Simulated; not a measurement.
# Zn3SnTe: response properties

The task, for Zn3SnTe: find the volume at zero pressure.

Method: DFT PBEsol, scalar-relativistic, plane waves, PAW.

## 1. The system as given

Symmetry: Pm-3m, No. 221, cubic system. The conventional cell has a = 5.900 Å, b = 5.900 Å, c = 5.900 Å, α = 90.00°, β = 90.00°, γ = 90.00°. Sn (site symmetry m-3m) has 12 Zn at 4.17 Å as nearest neighbours. Te (site symmetry m-3m) is surrounded by 6 Zn at 2.95 Å. Zn (site symmetry 4/mmm) has 2 Te at 2.95 Å as nearest neighbours.

As a file:

```
Sn Te Zn
1.0
     5.90000    0.00000    0.00000
     0.00000    5.90000    0.00000
     0.00000    0.00000    5.90000
Sn Te Zn
1 1 3
Direct
  0.00000 0.00000 0.00000
  0.50000 0.50000 0.50000
  0.50000 0.50000 0.00000
  0.50000 0.00000 0.50000
  0.00000 0.50000 0.50000
```

This is a trial structure built by rule; it need not be a known or stable form of this composition.

This is a trial structure, the antiperovskite prototype, and another one may lie lower.

## 2. Coarse point 1 of the search for the rest volume

Contents of input.yaml:

```yaml
crystal:
  lattice:
    - [5.9, 0.0, 0.0]
    - [0.0, 5.9, 0.0]
    - [0.0, 0.0, 5.9]
  atoms:
    - { symbol: Sn, position: [0.0, 0.0, 0.0] }
    - { symbol: Te, position: [0.5, 0.5, 0.5] }
    - { symbol: Zn, position: [0.5, 0.5, 0.0] }
    - { symbol: Zn, position: [0.5, 0.0, 0.5] }
    - { symbol: Zn, position: [0.0, 0.5, 0.5] }
basis:
  ecutwfc: 420
kpoints:
  mp_grid: { grid: [4, 4, 4] }
hamiltonian:
  xc: pbesol
scf:
  occupations: { method: gaussian, width: 0.05 }
output:
  forces: true
  stress: true
  eigenvalues: true
```

Command:

```sh
$ dft run input.yaml --threads 1 --pin off --max-ram 1228MiB --backend cpu --events-out ev --progress --plain --runs-dir out
```

Output, shortened:

```text
[...]
SCF converged after 11 iterations
Free energy (F): -22688.728514 eV
[...]
E sigma→0 (E₀):  -22688.722397 eV
Entropy (-TS):   -0.012235 eV (-2.447 meV/atom)
Fermi energy:    3.302203 eV
[...]
--- Forces (eV/Å), atoms counted from 1 ---
  atom   1  Sn    -0.00000000     0.00000000     0.00000000
  atom   2  Te     0.00000000     0.00000000    -0.00000000
  atom   3  Zn     0.00000000     0.00000000     0.00000000
  atom   4  Zn     0.00000000    -0.00000000    -0.00000000
  atom   5  Zn     0.00000000     0.00000000     0.00000000
[...]
--- Stress (GPa, compression-positive) ---
       -4.756697       0.000000       0.000000
        0.000000      -4.756697       0.000000
        0.000000       0.000000      -4.756697
  P = ⅓ Tr σ = -4.7567 GPa (-47.567 kbar)
--- Band table (eV; the first three rows and the last of 10) ---
[...]
```

Wall time 5 s (1 thread of Intel Xeon at 2.30GHz, shared host); peak memory 0.53 GiB.

## 3. Seeking zero pressure, try 2

input.yaml, as its differences from that of step 2:

```diff
@@ -2,5 +2,5 @@
   lattice:
-    - [5.9, 0.0, 0.0]
-    - [0.0, 5.9, 0.0]
-    - [0.0, 0.0, 5.9]
+    - [5.8209896725, 0.0, 0.0]
+    - [0.0, 5.8209896725, 0.0]
+    - [0.0, 0.0, 5.8209896725]
   atoms:
```

Command:

```sh
$ dft run input.yaml --threads 1 --pin off --max-ram 1228MiB --backend cpu --events-out ev --progress --plain --runs-dir out
```

Output, shortened:

```text
[...]
SCF converged after 10 iterations
Free energy (F): -22688.969829 eV
[...]
E sigma→0 (E₀):  -22688.964141 eV
Entropy (-TS):   -0.011376 eV (-2.275 meV/atom)
Fermi energy:    3.631154 eV
[...]
--- Forces (eV/Å), atoms counted from 1 ---
  atom   1  Sn    -0.00000000    -0.00000000     0.00000000
  atom   2  Te     0.00000000    -0.00000000    -0.00000000
  atom   3  Zn     0.00000000    -0.00000000     0.00000000
  atom   4  Zn     0.00000000    -0.00000000     0.00000000
  atom   5  Zn     0.00000000    -0.00000000     0.00000000
[...]
--- Stress (GPa, compression-positive) ---
       -4.733175      -0.000000       0.000000
        0.000000      -4.733175       0.000000
        0.000000       0.000000      -4.733175
  P = ⅓ Tr σ = -4.7332 GPa (-47.332 kbar)
--- Band table (eV; the first three rows and the last of 10) ---
[...]
```

Run time: 5.8 s. Hardware: 1 thread of Intel Xeon at 2.30GHz, shared host; peak memory 0.52 GiB.

## 4. Coarse point 3 of the search for the rest volume

input.yaml, as its differences from that of step 3:

```diff
@@ -2,5 +2,5 @@
   lattice:
-    - [5.8209896725, 0.0, 0.0]
-    - [0.0, 5.8209896725, 0.0]
-    - [0.0, 0.0, 5.8209896725]
+    - [5.4037281329, 0.0, 0.0]
+    - [0.0, 5.4037281329, 0.0]
+    - [0.0, 0.0, 5.4037281329]
   atoms:
```

Command:

```sh
$ dft run input.yaml --threads 1 --pin off --max-ram 1228MiB --backend cpu --events-out ev --progress --plain --runs-dir out
```

Output, shortened:

```text
[...]
SCF converged after 8 iterations
Free energy (F): -22690.010227 eV
[...]
E sigma→0 (E₀):  -22690.002447 eV
Entropy (-TS):   -0.015560 eV (-3.112 meV/atom)
Fermi energy:    5.701072 eV
[...]
--- Forces (eV/Å), atoms counted from 1 ---
  atom   1  Sn    -0.00000000     0.00000000     0.00000000
  atom   2  Te     0.00000000    -0.00000000    -0.00000000
  atom   3  Zn     0.00000000    -0.00000000    -0.00000000
  atom   4  Zn     0.00000000    -0.00000000     0.00000000
  atom   5  Zn     0.00000000     0.00000000     0.00000000
[...]
--- Stress (GPa, compression-positive) ---
       -3.239046       0.000000       0.000000
        0.000000      -3.239046      -0.000000
        0.000000       0.000000      -3.239046
  P = ⅓ Tr σ = -3.2390 GPa (-32.390 kbar)
--- Band table (eV; the first three rows and the last of 10) ---
[...]
```

Run time: 4.2 s. Hardware: 1 thread of Intel Xeon at 2.30GHz, shared host; peak memory 0.48 GiB.

## 5. Coarse point 4 of the search for the rest volume

input.yaml, as its differences from that of step 4:

```diff
@@ -2,5 +2,5 @@
   lattice:
-    - [5.4037281329, 0.0, 0.0]
-    - [0.0, 5.4037281329, 0.0]
-    - [0.0, 0.0, 5.4037281329]
+    - [5.0685643901, 0.0, 0.0]
+    - [0.0, 5.0685643901, 0.0]
+    - [0.0, 0.0, 5.0685643901]
   atoms:
```

Command:

```sh
$ dft run input.yaml --threads 1 --pin off --max-ram 1228MiB --backend cpu --events-out ev --progress --plain --runs-dir out
```

Output, shortened:

```text
[...]
SCF converged after 8 iterations
Free energy (F): -22690.213083 eV
[...]
E sigma→0 (E₀):  -22690.210531 eV
Entropy (-TS):   -0.005105 eV (-1.021 meV/atom)
Fermi energy:    7.840179 eV
[...]
--- Forces (eV/Å), atoms counted from 1 ---
  atom   1  Sn    -0.00000000     0.00000000    -0.00000000
  atom   2  Te     0.00000000    -0.00000000    -0.00000000
  atom   3  Zn    -0.00000000     0.00000000     0.00000000
  atom   4  Zn    -0.00000000    -0.00000000     0.00000000
  atom   5  Zn     0.00000000     0.00000000     0.00000000
[...]
--- Stress (GPa, compression-positive) ---
        2.019003       0.000000       0.000000
        0.000000       2.019003       0.000000
        0.000000       0.000000       2.019003
  P = ⅓ Tr σ = 2.0190 GPa (20.190 kbar)
--- Band table (eV; the first three rows and the last of 10) ---
[...]
```

Wall time 3.2 s (1 thread of Intel Xeon at 2.30GHz, shared host); peak memory 0.48 GiB.

## 6. Seeking zero pressure, try 5

input.yaml, as its differences from that of step 5:

```diff
@@ -2,5 +2,5 @@
   lattice:
-    - [5.0685643901, 0.0, 0.0]
-    - [0.0, 5.0685643901, 0.0]
-    - [0.0, 0.0, 5.0685643901]
+    - [5.1637996709, 0.0, 0.0]
+    - [0.0, 5.1637996709, 0.0]
+    - [0.0, 0.0, 5.1637996709]
   atoms:
```

Command:

```sh
$ dft run input.yaml --threads 1 --pin off --max-ram 1228MiB --backend cpu --events-out ev --progress --plain --runs-dir out
```

Output, shortened:

```text
[...]
SCF converged after 8 iterations
Free energy (F): -22690.253790 eV
[...]
E sigma→0 (E₀):  -22690.249665 eV
Entropy (-TS):   -0.008251 eV (-1.650 meV/atom)
Fermi energy:    7.188573 eV
[...]
--- Forces (eV/Å), atoms counted from 1 ---
  atom   1  Sn    -0.00000000    -0.00000000     0.00000000
  atom   2  Te     0.00000000     0.00000000    -0.00000000
  atom   3  Zn     0.00000000    -0.00000000     0.00000000
  atom   4  Zn     0.00000000    -0.00000000     0.00000000
  atom   5  Zn     0.00000000     0.00000000     0.00000000
[...]
--- Stress (GPa, compression-positive) ---
       -0.146085       0.000000       0.000000
       -0.000000      -0.146085       0.000000
        0.000000       0.000000      -0.146085
  P = ⅓ Tr σ = -0.1461 GPa (-1.461 kbar)
--- Band table (eV; the first three rows and the last of 10) ---
[...]
```

Wall time 4.5 s (1 thread of Intel Xeon at 2.30GHz, shared host); peak memory 0.49 GiB.

Symmetry fixes shape and atoms, so only the volume is sought, on a coarse mesh:

| try | volume (Å³/atom) | pressure (GPa) |
| --- | --- | --- |
| 1 | 41.076 | -4.76 |
| 2 | 39.448 | -4.73 |
| 3 | 31.558 | -3.24 |
| 4 | 26.043 | 2.02 |
| 5 | 27.538 | -0.15 |

## 7. Summary of results

| quantity | value |
| --- | --- |
| reference volume V0, last point of the coarse search | 27.54 Å³/atom at -0.1 GPa |

**Reading.** The runs treat Te without spin-orbit coupling.
